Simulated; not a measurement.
# HgBr: further runs on a relaxed guess

Method: DFT PBE, scalar-relativistic, plane waves, PAW.

### Step 1. The structure to begin with

Symmetry: P-3m1, No. 164, trigonal system. The conventional cell has a = 4.184 Å, b = 4.184 Å, c = 9.680 Å, α = 90.00°, β = 90.00°, γ = 120.00°. Hg (site symmetry 3m) is surrounded by 1 Hg at 2.66 Å and 3 Br at 2.87 Å. Br (site symmetry 3m) has 3 Hg at 2.87 Å as nearest neighbours.

As a file:

```
Hg Br
1.0
     4.18412    0.00000    0.00000
    -2.09206    3.62355    0.00000
     0.00000    0.00000    9.68036
Hg Br
2 2
Cartesian
  0.0000 0.0000 8.3517
  0.0000 0.0000 1.3286
  0.0000 2.4157 6.8083
  2.0921 1.2079 2.8721
```

It is the end of an earlier relaxation with the same method, from an invented guess; it needn't be the stable form of this composition. At a tolerance of 0.02 Å it has space group P-3m1 (No. 164); it has 36.69 Å³/atom, an uncorrected energy of -0.39 eV/atom over the elements.

### Step 2. Electronic structure at the relaxed geometry

input.yaml

```yaml
crystal:
  lattice:
    - [4.1841203534, 0.0, 0.0]
    - [-2.0920601767, 3.6235545185, 0.0]
    - [0.0, 0.0, 9.6803607687]
  atoms:
    - { symbol: Hg, position: [0.0, 0.0, 0.8627497306] }
    - { symbol: Hg, position: [0.0, 0.0, 0.1372502694] }
    - { symbol: Br, position: [0.3333333333, 0.6666666667, 0.7033091121] }
    - { symbol: Br, position: [0.6666666667, 0.3333333333, 0.2966908879] }
basis:
  ecutwfc: 420
kpoints:
  mp_grid: { grid: [6, 6, 4] }
  band_path:
    path:
      - [[0.0, 0.0, 0.0], [0.5, 0.0, 0.0], [0.33333333, 0.33333333, 0.0], [0.0, 0.0, 0.0], [0.0, 0.0, 0.5], [0.5, 0.0, 0.5], [0.33333333, 0.33333333, 0.5], [0.0, 0.0, 0.5]]
      - [[0.5, 0.0, 0.5], [0.5, 0.0, 0.0]]
      - [[0.33333333, 0.33333333, 0.5], [0.33333333, 0.33333333, 0.0]]
    npoints: 14
hamiltonian:
  xc: pbe
scf:
  occupations: { method: gaussian, width: 0.02 }
  n_extra_bands: 10
output:
  forces: true
  stress: true
  eigenvalues: true
  populations: true
  dos: { projected: true, de: 0.02, nscf_kmesh: { grid: [9, 9, 6] } }
  bader: true
  write_density: true
  write_potential: true
  elf: true
  volumetric_format: npy
```

Command:

```sh
dft run input.yaml --threads 1 --pin off --max-ram 2048MiB --backend cpu --events-out ev --progress --plain --runs-dir out
```

**Question.** How long does this run take on 1 thread of Arm Neoverse V2, shared host, and how much memory does it need?

About 55 s, with a peak of 0.59 GiB.
